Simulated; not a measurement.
# Cm⁴⁺ in [Xe] 4f14 5d10 5f6 6s1 6p6 6f1: an all-electron calculation

What are the levels of the curium ion Cm4+, how large are its shells, and how does its energy divide?

The numbers are computed with a radial shooting solver on a logarithmic mesh, Libxc functionals (scalar-relativistic Kohn-Sham, r2SCAN, spin-polarised, spherical densities, finite nucleus; open shells are filled with parallel spins first), except any that are marked as measured or tabulated.

## (1) The atom as given

* element: curium (Z = 96)
* charge: +4
* electrons: 92
* configuration: [Xe] 4f14 5d10 5f6 6s1 6p6 6f1
* nuclear rms radius: 5.8153 fm

Outer shells as boxes (Hund's rule):

Cm⁴⁺
```
[Xe] core
4f [↑↓][↑↓][↑↓][↑↓][↑↓][↑↓][↑↓]
5d [↑↓][↑↓][↑↓][↑↓][↑↓]
5f [↑ ][↑ ][↑ ][↑ ][↑ ][↑ ][  ]
6s [↑ ]
6p [↑↓][↑↓][↑↓]
6f [↑ ][  ][  ][  ][  ][  ][  ]
```

In the logs a row gives level, spin channel, occupation and eigenvalue; Etot, Ekin, Encl (electron-nucleus), Eh (Hartree) and Exc are energies, all in hartree; err is the last residual, it the number of iterations.

## (2) The run

Input:

```text
Z 96
configuration [Xe] 4f14 5d10 5f6 6s1 6p6 6f1
relativity scalar-relativistic
functional r2scan,r2scan
spin polarised
nucleus finite rms 5.8153 fm
c 137.035999084
```

Started as:

```sh
$ python run_ks.py task.json out
```

All runs below come from this command, one after another.

The program printed:

```text
1s      1   1.0000       -4736.75531200
2s      1   1.0000        -903.42013704
2p      1   3.0000        -739.50372101
3s      1   1.0000        -233.30660216
3p      1   3.0000        -188.11617959
3d      1   5.0000        -151.26982576
4s      1   1.0000         -62.71366149
4p      1   3.0000         -47.92470080
4d      1   5.0000         -33.83597204
4f      1   7.0000         -19.26440792
5s      1   1.0000         -15.79160344
5p      1   3.0000         -11.15770466
5d      1   5.0000          -6.43504575
5f      1   6.0000          -2.06818560
6s      1   1.0000          -3.87808987
6p      1   3.0000          -2.64307462
6f      1   1.0000          -0.67036566
1s      2   1.0000       -4736.75202062
2s      2   1.0000        -903.41890612
2p      2   3.0000        -739.50194648
3s      2   1.0000        -233.26160880
3p      2   3.0000        -188.06889769
3d      2   5.0000        -151.23332130
4s      2   1.0000         -62.68912226
4p      2   3.0000         -47.90719213
4d      2   5.0000         -33.81445854
4f      2   7.0000         -19.22382080
5s      2   1.0000         -15.66221486
5p      2   3.0000         -10.98125971
5d      2   5.0000          -6.21462357
5f      2   0.0000          -1.83494379
6s      2   0.0000          -3.65500315
6p      2   3.0000          -2.49186794
6f      2   0.0000          -0.55550642
Etot -31197.46688008513
Ekin 37334.66723908772
Encl -79385.82865442877
Eh 11362.20400922291
Exc -508.50947396699064
err 8.392808710582606e-07
it 12
```

Run time: 0.3 s. Hardware: 1 thread of Arm Neoverse V2, shared host; peak memory 0.24 GiB.

Residual by iteration: 2.6e+01, 1.3e+01, 1.5e+00, 7.3e-01, 2.0e-01, 4.0e-02, 4.2e-04, 3.5e-04, 5.8e-05, 3.3e-05, 8.4e-07, 8.4e-07.

## (3) Orbitals and density

Radial moments (bohr):

```
  level  occupation  energy (eV)      <r>  outermost maximum (interpolated)  90 % within  nodes
  1s up           1      -128894  0.01280                           0.00751       0.0238      0
1s down           1      -128894  0.01280                           0.00751       0.0238      0
  2s up           1       -24583  0.05370                            0.0452       0.0841      1
2s down           1       -24583  0.05370                            0.0452       0.0841      1
  2p up           3       -20123  0.05065                            0.0391       0.0830      0
2p down           3       -20123  0.05065                            0.0391       0.0830      0
  3s up           1      -6348.6   0.1386                             0.128        0.204      2
3s down           1      -6347.4   0.1386                             0.128        0.204      2
  3p up           3      -5118.9   0.1438                             0.132        0.215      1
3p down           3      -5117.6   0.1438                             0.132        0.215      1
  3d up           5      -4116.3   0.1312                             0.108        0.203      0
3d down           5      -4115.3   0.1312                             0.108        0.203      0
  4s up           1      -1706.5   0.2987                             0.285        0.427      3
4s down           1      -1705.9   0.2988                             0.285        0.427      3
  4p up           3      -1304.1   0.3233                             0.306        0.466      2
4p down           3      -1303.6   0.3234                             0.306        0.466      2
  4d up           5      -920.72   0.3349                             0.309        0.494      1
4d down           5      -920.14   0.3349                             0.309        0.494      1
  4f up           7      -524.21   0.3276                             0.267        0.505      0
4f down           7      -523.11   0.3275                             0.267        0.504      0
  5s up           1      -429.71   0.6161                             0.587        0.868      4
5s down           1      -426.19   0.6135                             0.586        0.864      4
  5p up           3      -303.62   0.6940                             0.654        0.985      3
5p down           3      -298.82   0.6900                             0.651        0.979      3
  5d up           5      -175.11   0.8029                             0.731         1.16      2
5d down           5      -169.11   0.7979                             0.728         1.16      2
  6s up           1      -105.53    1.304                              1.22         1.84      5
6s down           0      -99.458    1.332                              1.23         1.89      5
  6p up           3      -71.922    1.554                              1.43         2.20      4
6p down           3      -67.807    1.596                              1.46         2.26      4
  5f up           6      -56.278    1.109                             0.901         1.71      1
5f down           0      -49.931    1.128                             0.896         1.76      1
  6f up           1      -18.242    3.729                              3.37         5.37      2
```

The radial density on a logarithmic grid:

```
r (bohr)  4πr²ρ (e/bohr)
0.000613           14.73
0.000991           27.36
 0.00159           47.90
 0.00257           78.53
 0.00415           114.3
 0.00665           138.7
  0.0108           134.3
  0.0174           123.6
  0.0281           164.4
  0.0450           187.1
  0.0728           151.6
   0.118           184.5
   0.189           116.4
   0.305           130.2
   0.492           49.90
   0.796           35.69
    1.28           13.87
    2.06           3.444
    3.33          0.4289
    5.34          0.1176
```

Electron localisation function: r (bohr), ELF and a bar.

```
 0.000523  1.00 ##############################
 0.000845  1.00 ##############################
  0.00135  1.00 ##############################
  0.00219  1.00 ##############################
  0.00354  1.00 ##############################
  0.00572  0.98 #############################
  0.00916  0.86 ##########################
   0.0148  0.41 ############
   0.0239  0.46 ##############
   0.0384  0.75 ######################
   0.0620  0.40 ############
    0.100  0.62 ###################
    0.162  0.43 #############
    0.260  0.65 ###################
    0.420  0.40 ############
    0.678  0.65 ###################
     1.09  0.41 ############
     1.76  0.55 ################
     2.84  0.02 #
     4.59  0.02 #
```

Slater integrals of the outer shells (eV):

```
integral  shells  value
      F0  6f, 6f  6.564
      F2  6f, 6f  3.607
      F4  6f, 6f  2.445
      F6  6f, 6f  1.826
      F0  6f, 5f  8.390
      F2  6f, 5f  1.561
      F4  6f, 5f  0.646
      F6  6f, 5f  0.393
      G0  6f, 5f  0.394
      G2  6f, 5f  0.462
```

X-ray form factor f at sin θ/λ (1/Å): 0.05: 90.97, 0.15: 84.67, 0.25: 76.31, 0.4: 64.31, 0.6: 52.46, 1: 37.32, 1.5: 26.10.

## (4) Summary of results

| quantity | value |
| --- | --- |
| total energy | -31197.4669 hartree |
| exchange-correlation share of it | 1.63 % |
| −T/E | 1.1967 |
| highest occupied level | 6f up, -18.242 eV |
| most extended occupied level | 6f up, <r> = 3.73 bohr |
| radius at density 0.001 e/bohr³ | 4.42 bohr |
| maxima of the radial density | 4 |

What this shows: 6 principal shells are occupied and 4 maxima appear in the radial density; where shells overlap, one shows as a shoulder or not at all. −T/E is 1.197: with relativity the kinetic term as defined here no longer equals −E. This is not the tabulated ground configuration, so its levels and sizes aren't those of the ground state, and no measured value stands beside it.
